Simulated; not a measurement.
**An O vacancy in wurtzite MgO, 95 atoms, charge 0**

Wanted: path and barrier of the jump (PBEsol and HSE06).

Method: density functional theory, PAW datasets, plane waves.

## (1) The starting cell

95 atoms (48 Mg, 47 O); a = 9.906 Å, b = 11.438 Å, c = 10.050 Å, α = 90.00°, β = 90.00°, γ = 90.00°. All atoms were shaken off their sites by about 0.02 Å along each axis. Defect site 1: (0.500, 0.583, 0.443).

The runs, in order: (2) PBEsol relaxation at the single k point (¼, ¼, ¼), on 1 × NVIDIA GB300 Max-Q with 8 threads of Arm Neoverse-V2; (3) HSE06 single point at the single k point (¼, ¼, ¼), on 1 × NVIDIA GB300 Max-Q with 8 threads of Arm Neoverse-V2; (4) PBEsol band at the single k point (¼, ¼, ¼), on 1 × NVIDIA GB300 Max-Q with 8 threads of Arm Neoverse-V2; (5) HSE06 single point at the single k point (¼, ¼, ¼), on 1 × NVIDIA GB300 Max-Q with 8 threads of Arm Neoverse-V2.

## (2) PBEsol relaxation in the fixed cell

in.yaml reads:

```yaml
crystal:
  lattice:
    - [9.905818, 0.000000, 0.000000]
    - [0.000000, 11.438253, 0.000000]
    - [0.000000, 0.000000, 10.049646]
  atoms:
    - { symbol: Mg, position: [0.167423, 0.084258, 0.243888] }
    - { symbol: Mg, position: [0.166814, 0.081378, 0.745784] }
    - { symbol: Mg, position: [0.000470, 0.334225, 0.244116] }
    - { symbol: Mg, position: [0.002804, 0.333339, 0.743415] }
    - { symbol: Mg, position: [0.497444, 0.082229, 0.243155] }
    - { symbol: Mg, position: [0.501326, 0.085103, 0.744878] }
    - { symbol: Mg, position: [0.335975, 0.333952, 0.244772] }
    - { symbol: Mg, position: [0.332141, 0.333758, 0.745470] }
    - { symbol: Mg, position: [0.168572, 0.581426, 0.243807] }
    - { symbol: Mg, position: [0.166131, 0.583424, 0.746962] }
    - { symbol: Mg, position: [0.996363, 0.835456, 0.246352] }
    - { symbol: Mg, position: [0.997379, 0.832910, 0.744838] }
    - { symbol: Mg, position: [0.831148, 0.082135, 0.245877] }
    - { symbol: Mg, position: [0.832308, 0.082479, 0.743148] }
    - { symbol: Mg, position: [0.663847, 0.333768, 0.244663] }
    - { symbol: Mg, position: [0.667064, 0.331756, 0.745168] }
    - { symbol: Mg, position: [0.500006, 0.582225, 0.243369] }
    - { symbol: Mg, position: [0.498322, 0.581653, 0.744336] }
    - { symbol: Mg, position: [0.332388, 0.832703, 0.243626] }
    - { symbol: Mg, position: [0.337296, 0.833437, 0.745960] }
    - { symbol: Mg, position: [0.833302, 0.587611, 0.242389] }
    - { symbol: Mg, position: [0.831994, 0.583192, 0.744107] }
    - { symbol: Mg, position: [0.668008, 0.835597, 0.246201] }
    - { symbol: Mg, position: [0.665829, 0.834143, 0.745878] }
    - { symbol: Mg, position: [0.999386, 0.167641, 0.492277] }
    - { symbol: Mg, position: [0.997760, 0.166302, 0.992000] }
    - { symbol: Mg, position: [0.335386, 0.164162, 0.491715] }
    - { symbol: Mg, position: [0.333010, 0.167098, 0.991776] }
    - { symbol: Mg, position: [0.166213, 0.418047, 0.495145] }
    - { symbol: Mg, position: [0.169497, 0.414900, 0.995238] }
    - { symbol: Mg, position: [0.996060, 0.668464, 0.495308] }
    - { symbol: Mg, position: [0.002476, 0.668023, 0.995610] }
    - { symbol: Mg, position: [0.665729, 0.165301, 0.494409] }
    - { symbol: Mg, position: [0.667052, 0.168692, 0.994540] }
    - { symbol: Mg, position: [0.498254, 0.416790, 0.494970] }
    - { symbol: Mg, position: [0.499581, 0.417215, 0.996839] }
    - { symbol: Mg, position: [0.331636, 0.669638, 0.493577] }
    - { symbol: Mg, position: [0.333128, 0.664698, 0.994750] }
    - { symbol: Mg, position: [0.168944, 0.918078, 0.495368] }
    - { symbol: Mg, position: [0.163763, 0.918560, 0.993683] }
    - { symbol: Mg, position: [0.832226, 0.418763, 0.496555] }
    - { symbol: Mg, position: [0.835511, 0.419273, 0.001121] }
    - { symbol: Mg, position: [0.666945, 0.664375, 0.492415] }
    - { symbol: Mg, position: [0.669383, 0.667955, 0.992516] }
    - { symbol: Mg, position: [0.496558, 0.915417, 0.501144] }
    - { symbol: Mg, position: [0.501171, 0.917336, 0.996957] }
    - { symbol: Mg, position: [0.835660, 0.918771, 0.495290] }
    - { symbol: Mg, position: [0.834182, 0.914404, 0.992362] }
    - { symbol: O, position: [0.998070, 0.168543, 0.188962] }
    - { symbol: O, position: [0.000631, 0.163745, 0.694014] }
    - { symbol: O, position: [0.335672, 0.168466, 0.192581] }
    - { symbol: O, position: [0.332741, 0.169003, 0.694597] }
    - { symbol: O, position: [0.166060, 0.416526, 0.196750] }
    - { symbol: O, position: [0.164879, 0.416310, 0.691682] }
    - { symbol: O, position: [0.998769, 0.669668, 0.189472] }
    - { symbol: O, position: [0.001124, 0.666141, 0.689620] }
    - { symbol: O, position: [0.667805, 0.164424, 0.195209] }
    - { symbol: O, position: [0.667741, 0.165353, 0.691496] }
    - { symbol: O, position: [0.499256, 0.414743, 0.198303] }
    - { symbol: O, position: [0.500100, 0.416828, 0.694327] }
    - { symbol: O, position: [0.333617, 0.666340, 0.191495] }
    - { symbol: O, position: [0.332478, 0.665522, 0.690950] }
    - { symbol: O, position: [0.168874, 0.916234, 0.193430] }
    - { symbol: O, position: [0.166720, 0.916563, 0.694859] }
    - { symbol: O, position: [0.832325, 0.417867, 0.192777] }
    - { symbol: O, position: [0.832931, 0.415944, 0.691653] }
    - { symbol: O, position: [0.671198, 0.667727, 0.196039] }
    - { symbol: O, position: [0.665074, 0.667883, 0.692319] }
    - { symbol: O, position: [0.500751, 0.917123, 0.195414] }
    - { symbol: O, position: [0.501694, 0.915849, 0.696109] }
    - { symbol: O, position: [0.833222, 0.917458, 0.193761] }
    - { symbol: O, position: [0.829876, 0.916468, 0.697307] }
    - { symbol: O, position: [0.165261, 0.082228, 0.441289] }
    - { symbol: O, position: [0.167915, 0.081769, 0.942648] }
    - { symbol: O, position: [0.001672, 0.334982, 0.444536] }
    - { symbol: O, position: [0.996681, 0.333750, 0.944136] }
    - { symbol: O, position: [0.499007, 0.084180, 0.443283] }
    - { symbol: O, position: [0.501603, 0.083424, 0.943250] }
    - { symbol: O, position: [0.334690, 0.334492, 0.440437] }
    - { symbol: O, position: [0.331059, 0.332772, 0.946617] }
    - { symbol: O, position: [0.166109, 0.583628, 0.441874] }
    - { symbol: O, position: [0.163215, 0.585268, 0.943060] }
    - { symbol: O, position: [0.996613, 0.833255, 0.441685] }
    - { symbol: O, position: [0.001662, 0.833494, 0.944395] }
    - { symbol: O, position: [0.833025, 0.084588, 0.443774] }
    - { symbol: O, position: [0.832197, 0.084732, 0.946044] }
    - { symbol: O, position: [0.667115, 0.335144, 0.444220] }
    - { symbol: O, position: [0.668158, 0.334014, 0.945426] }
    - { symbol: O, position: [0.501453, 0.582223, 0.945320] }
    - { symbol: O, position: [0.335470, 0.834536, 0.442261] }
    - { symbol: O, position: [0.330143, 0.830216, 0.945515] }
    - { symbol: O, position: [0.834074, 0.581226, 0.442944] }
    - { symbol: O, position: [0.832608, 0.584650, 0.942524] }
    - { symbol: O, position: [0.665547, 0.831524, 0.441485] }
    - { symbol: O, position: [0.666681, 0.835467, 0.941920] }
  symmetry: { detect: false }
kpoints:
  mp_grid: { grid: [1, 1, 1], shift: [0.25, 0.25, 0.25] }
hamiltonian:
  xc: pbesol
scf:
  occupations: { method: fermi_dirac, width: 0.01 }
relax:
  f_tol: 0.03
  max_steps: 80
  escape_saddle: false
  adjacent_minimum: "off"
output:
  forces: true
  eigenvalues: true
  populations: true
```

Run with:

```console
dft run in.yaml --threads 8 --pin off --max-ram 118750MiB --runs-dir r --events-out ev --progress --plain --backend cuda --devices 0,
```

From the report of the run (the log itself wasn't saved):

```
                           item             value
                    plane waves             22267
                       k points                 1
                          bands               476
                      electrons               762
SCF iterations of the last step                 4
               free energy (eV)      -118266.2867
        E at zero smearing (eV)      -118266.2867
              Fermi energy (eV)             7.927
           largest force (eV/Å)  0.014 on atom 17
```

It took 5.5 s on 1 × NVIDIA GB300 Max-Q with 8 threads of Arm Neoverse-V2, shared host; peak host memory 2.1 GiB.

The walk:

```
accepted step  energy change (eV)  largest force component (eV/Å)  SCF cycles
            1               0.000                           0.807           7
            2              -0.389                           0.534           5
            3              -0.617                           0.014           6
            4              -0.617                           0.014           4
```

Largest shifts, less the median shift:

```
atom  shift (Å)      dx      dy      dz
Mg42      0.072  -0.022  -0.027  -0.063
Mg45      0.070   0.033   0.011  -0.061
 O59      0.064   0.007   0.022  -0.060
 O67      0.057  -0.044  -0.007  -0.036
 O91      0.057   0.030   0.041  -0.026
Mg21      0.053  -0.001  -0.046   0.027
 O72      0.053   0.035   0.007  -0.039
 O55      0.051   0.012  -0.032   0.038
```

Distances from the vacant site:

```
atom  before (Å)  after (Å)  own shift (Å)
Mg35       1.975      1.972          0.017
Mg43       1.959      1.972          0.038
Mg37       2.003      1.973          0.041
Mg17       2.008      2.038          0.033
Mg18       3.027      3.042          0.031
 O60       3.162      3.157          0.007
 O62       3.137      3.157          0.031
 O68       3.143      3.158          0.022
```

Top filled level 6.891 eV, lowest empty level 8.963 eV: 2.07 eV apart at the single k point (¼, ¼, ¼).

## (3) HSE06 on the final geometry

in.yaml reads:

```yaml
crystal:
  lattice:
    - [9.905818, 0.000000, 0.000000]
    - [0.000000, 11.438253, 0.000000]
    - [0.000000, 0.000000, 10.049646]
  atoms:
    - { symbol: Mg, position: [0.166499, 0.083598, 0.244903] }
    - { symbol: Mg, position: [0.166337, 0.083529, 0.745168] }
    - { symbol: Mg, position: [0.999895, 0.333543, 0.245045] }
    - { symbol: Mg, position: [0.999904, 0.333502, 0.744814] }
    - { symbol: Mg, position: [0.499753, 0.083469, 0.245067] }
    - { symbol: Mg, position: [0.499821, 0.083572, 0.745129] }
    - { symbol: Mg, position: [0.333257, 0.333580, 0.245224] }
    - { symbol: Mg, position: [0.332835, 0.333212, 0.744614] }
    - { symbol: Mg, position: [0.166656, 0.583404, 0.245170] }
    - { symbol: Mg, position: [0.166243, 0.583315, 0.744660] }
    - { symbol: Mg, position: [0.999822, 0.833531, 0.244899] }
    - { symbol: Mg, position: [0.999837, 0.833571, 0.745270] }
    - { symbol: Mg, position: [0.833199, 0.083526, 0.244941] }
    - { symbol: Mg, position: [0.833214, 0.083589, 0.745150] }
    - { symbol: Mg, position: [0.666582, 0.333639, 0.245259] }
    - { symbol: Mg, position: [0.667037, 0.333137, 0.744657] }
    - { symbol: Mg, position: [0.499916, 0.583472, 0.240366] }
    - { symbol: Mg, position: [0.499965, 0.583499, 0.745838] }
    - { symbol: Mg, position: [0.333382, 0.833460, 0.245187] }
    - { symbol: Mg, position: [0.333063, 0.833906, 0.744787] }
    - { symbol: Mg, position: [0.833197, 0.583519, 0.245179] }
    - { symbol: Mg, position: [0.833525, 0.583354, 0.744709] }
    - { symbol: Mg, position: [0.666401, 0.833531, 0.245356] }
    - { symbol: Mg, position: [0.666489, 0.834018, 0.744736] }
    - { symbol: Mg, position: [0.999844, 0.167209, 0.495013] }
    - { symbol: Mg, position: [0.999815, 0.166994, 0.994938] }
    - { symbol: Mg, position: [0.333190, 0.166231, 0.495090] }
    - { symbol: Mg, position: [0.333135, 0.166830, 0.995066] }
    - { symbol: Mg, position: [0.166995, 0.417048, 0.494829] }
    - { symbol: Mg, position: [0.166449, 0.416793, 0.994934] }
    - { symbol: Mg, position: [0.999893, 0.667432, 0.495114] }
    - { symbol: Mg, position: [0.999889, 0.666808, 0.995028] }
    - { symbol: Mg, position: [0.666445, 0.166212, 0.494872] }
    - { symbol: Mg, position: [0.666481, 0.166782, 0.995245] }
    - { symbol: Mg, position: [0.499975, 0.417050, 0.495011] }
    - { symbol: Mg, position: [0.499867, 0.416173, 0.993817] }
    - { symbol: Mg, position: [0.333648, 0.666672, 0.494849] }
    - { symbol: Mg, position: [0.332627, 0.667062, 0.993929] }
    - { symbol: Mg, position: [0.166156, 0.917168, 0.494998] }
    - { symbol: Mg, position: [0.166476, 0.916877, 0.995200] }
    - { symbol: Mg, position: [0.832910, 0.417132, 0.494888] }
    - { symbol: Mg, position: [0.833222, 0.416808, 0.995014] }
    - { symbol: Mg, position: [0.666159, 0.666717, 0.494968] }
    - { symbol: Mg, position: [0.667135, 0.667280, 0.993909] }
    - { symbol: Mg, position: [0.499816, 0.916278, 0.495138] }
    - { symbol: Mg, position: [0.499846, 0.916910, 0.995004] }
    - { symbol: Mg, position: [0.833657, 0.917189, 0.495241] }
    - { symbol: Mg, position: [0.833207, 0.916934, 0.995047] }
    - { symbol: O, position: [0.999797, 0.166925, 0.193249] }
    - { symbol: O, position: [0.999805, 0.166860, 0.693424] }
    - { symbol: O, position: [0.333241, 0.166947, 0.193418] }
    - { symbol: O, position: [0.333050, 0.166581, 0.693421] }
    - { symbol: O, position: [0.166619, 0.416788, 0.193351] }
    - { symbol: O, position: [0.166473, 0.416746, 0.693088] }
    - { symbol: O, position: [0.999958, 0.666787, 0.193360] }
    - { symbol: O, position: [0.999869, 0.667024, 0.693277] }
    - { symbol: O, position: [0.666418, 0.166935, 0.193626] }
    - { symbol: O, position: [0.666520, 0.166539, 0.693193] }
    - { symbol: O, position: [0.499909, 0.416537, 0.192445] }
    - { symbol: O, position: [0.499930, 0.416729, 0.693650] }
    - { symbol: O, position: [0.333007, 0.666969, 0.192463] }
    - { symbol: O, position: [0.333231, 0.666875, 0.693465] }
    - { symbol: O, position: [0.166683, 0.916807, 0.193462] }
    - { symbol: O, position: [0.166326, 0.916977, 0.693318] }
    - { symbol: O, position: [0.833212, 0.416860, 0.193437] }
    - { symbol: O, position: [0.833346, 0.416791, 0.693184] }
    - { symbol: O, position: [0.666774, 0.667041, 0.192562] }
    - { symbol: O, position: [0.666572, 0.666986, 0.693587] }
    - { symbol: O, position: [0.499918, 0.916827, 0.193382] }
    - { symbol: O, position: [0.499744, 0.917010, 0.693428] }
    - { symbol: O, position: [0.833025, 0.916803, 0.193370] }
    - { symbol: O, position: [0.833337, 0.917021, 0.693528] }
    - { symbol: O, position: [0.166321, 0.083631, 0.443269] }
    - { symbol: O, position: [0.166436, 0.083506, 0.943571] }
    - { symbol: O, position: [0.999962, 0.333902, 0.443372] }
    - { symbol: O, position: [0.999824, 0.333530, 0.943155] }
    - { symbol: O, position: [0.499743, 0.082906, 0.443396] }
    - { symbol: O, position: [0.499805, 0.083562, 0.943466] }
    - { symbol: O, position: [0.333581, 0.333015, 0.443651] }
    - { symbol: O, position: [0.332937, 0.333332, 0.942912] }
    - { symbol: O, position: [0.166514, 0.583925, 0.443503] }
    - { symbol: O, position: [0.166313, 0.583382, 0.942877] }
    - { symbol: O, position: [0.999865, 0.833801, 0.443192] }
    - { symbol: O, position: [0.999880, 0.833517, 0.943553] }
    - { symbol: O, position: [0.833456, 0.083621, 0.443301] }
    - { symbol: O, position: [0.833198, 0.083563, 0.943518] }
    - { symbol: O, position: [0.666350, 0.333024, 0.443655] }
    - { symbol: O, position: [0.666777, 0.333250, 0.942967] }
    - { symbol: O, position: [0.499927, 0.583486, 0.944321] }
    - { symbol: O, position: [0.332710, 0.833447, 0.443546] }
    - { symbol: O, position: [0.333105, 0.833713, 0.943043] }
    - { symbol: O, position: [0.833312, 0.584047, 0.443525] }
    - { symbol: O, position: [0.833359, 0.583410, 0.942988] }
    - { symbol: O, position: [0.667091, 0.833510, 0.443759] }
    - { symbol: O, position: [0.666534, 0.833842, 0.942993] }
  symmetry: { detect: false }
kpoints:
  mp_grid: { grid: [1, 1, 1], shift: [0.25, 0.25, 0.25] }
hamiltonian:
  xc: hse06
scf:
  occupations: { method: fermi_dirac, width: 0.01 }
output:
  forces: true
  eigenvalues: true
  populations: true
  eigenstates: { kpoints: [[0.25, 0.25, 0.25]], e_range: [-6.0, 6.0], localisation: true }
```

Run with:

```console
dft run in.yaml --threads 8 --pin off --max-ram 118750MiB --runs-dir r --events-out ev --progress --plain --backend cuda --devices 0,
```

From the report of the run (the log itself wasn't saved):

```
                   item             value
            plane waves             22267
               k points                 1
                  bands               476
              electrons               762
         SCF iterations                16
   outer exchange loops                 2
       free energy (eV)      -119148.6840
E at zero smearing (eV)      -119148.6840
      Fermi energy (eV)             8.036
   largest force (eV/Å)  0.051 on atom 67
```

It took 39 s on 1 × NVIDIA GB300 Max-Q with 8 threads of Arm Neoverse-V2, shared host; peak host memory 4.3 GiB.

Spacing of the frontier levels at the single k point (¼, ¼, ¼): 3.05 eV (6.512 to 9.561 eV).

The states next to the gap (eigenstates.tsv), from the top filled level:

```
level (eV)  spin  filling  atoms sharing it  main element  its share  largest atom
      0.00  both     2.00               8.4            Mg       0.73   Mg37 (0.17)
      3.05  both     0.00              92.4             O       0.50             –
```

The largest force by HSE06 is only 0.05 eV/Å (on O67), so the positions lie close to this level's own in this cell.

## (4) Nudged elastic band for the jump

in.yaml reads:

```yaml
crystal:
  lattice:
    - [9.905818, 0.000000, 0.000000]
    - [0.000000, 11.438253, 0.000000]
    - [0.000000, 0.000000, 10.049646]
  atoms:
    - { symbol: Mg, position: [0.166499, 0.083598, 0.244903] }
    - { symbol: Mg, position: [0.166337, 0.083529, 0.745168] }
    - { symbol: Mg, position: [0.999895, 0.333543, 0.245045] }
    - { symbol: Mg, position: [0.999904, 0.333502, 0.744814] }
    # ... 12 atom lines left out here ...
    - { symbol: Mg, position: [0.499916, 0.583472, 0.240366] }
    - { symbol: Mg, position: [0.499965, 0.583499, 0.745838] }
    # ... 16 atom lines left out here ...
    - { symbol: Mg, position: [0.499975, 0.417050, 0.495011] }
    # ... 1 atom line left out here ...
    - { symbol: Mg, position: [0.333648, 0.666672, 0.494849] }
    # ... 5 atom lines left out here ...
    - { symbol: Mg, position: [0.666159, 0.666717, 0.494968] }
    # ... 15 atom lines left out here ...
    - { symbol: O, position: [0.499909, 0.416537, 0.192445] }
    # ... 2 atom lines left out here ...
    - { symbol: O, position: [0.333231, 0.666875, 0.693465] }
    # ... 4 atom lines left out here ...
    - { symbol: O, position: [0.666774, 0.667041, 0.192562] }
    - { symbol: O, position: [0.666572, 0.666986, 0.693587] }
    # ... 27 atom lines left out here ...
  symmetry: { detect: false }
kpoints:
  mp_grid: { grid: [1, 1, 1], shift: [0.25, 0.25, 0.25] }
hamiltonian:
  xc: pbesol
scf:
  occupations: { method: fermi_dirac, width: 0.01 }
neb:
  images: 5
  f_tol: 0.06
  max_iterations: 90
  relax_end_points: true
  final_atoms:
    - { symbol: Mg, position: [0.166499, 0.083598, 0.244903] }
    - { symbol: Mg, position: [0.166337, 0.083529, 0.745168] }
    - { symbol: Mg, position: [0.999895, 0.333543, 0.245045] }
    - { symbol: Mg, position: [0.999904, 0.333502, 0.744814] }
    # ... 12 atom lines left out here ...
    - { symbol: Mg, position: [0.499916, 0.583472, 0.240366] }
    - { symbol: Mg, position: [0.499965, 0.583499, 0.745838] }
    # ... 16 atom lines left out here ...
    - { symbol: Mg, position: [0.499975, 0.417050, 0.495011] }
    # ... 1 atom line left out here ...
    - { symbol: Mg, position: [0.333648, 0.666672, 0.494849] }
    # ... 5 atom lines left out here ...
    - { symbol: Mg, position: [0.666159, 0.666717, 0.494968] }
    # ... 15 atom lines left out here ...
    - { symbol: O, position: [0.500000, 0.583330, 0.443180] }
    # ... 2 atom lines left out here ...
    - { symbol: O, position: [0.333231, 0.666875, 0.693465] }
    # ... 4 atom lines left out here ...
    - { symbol: O, position: [0.666774, 0.667041, 0.192562] }
    - { symbol: O, position: [0.666572, 0.666986, 0.693587] }
    # ... 27 atom lines left out here ...
```

Run with:

```console
dft run in.yaml --threads 8 --pin off --max-ram 118750MiB --runs-dir r --events-out ev --progress --plain --backend cuda --devices 0,
```

From the report of the run (the log itself wasn't saved):

```
                           item             value
                    plane waves             22267
                       k points                 1
                          bands               476
                      electrons               762
SCF iterations of the last step                 6
               free energy (eV)      -118263.3935
        E at zero smearing (eV)      -118263.3935
              Fermi energy (eV)             8.140
           largest force (eV/Å)  0.012 on atom 18
```

It took 54 s on 1 × NVIDIA GB300 Max-Q with 8 threads of Arm Neoverse-V2, shared host; peak host memory 2.8 GiB.

Images of the final band:

```
image  path (Å)  energy (eV)  O59: x      y  z (Å)
    0      0.00        0.000   4.952  4.764  1.933
    1      0.72        0.692   4.951  4.880  2.422
    2      1.44        1.680   4.950  5.158  2.978
    3      2.16        2.893   4.946  5.623  3.445
    4      2.78        1.876   4.946  6.063  3.829
    5      3.39        0.386   4.950  6.463  4.192
    6      4.00        0.000   4.952  6.676  4.459
```

At the highest image the nearest atoms to O59 are Mg17 at 1.87 Å, Mg35 at 1.91 Å, Mg7 at 2.45 Å, Mg15 at 2.46 Å, O79 at 2.81 Å.

The barrier read from these images is 2.89 eV, at the single k point (¼, ¼, ¼) in a cell of 95 atoms.

(Part 1 of 2 ends here.)
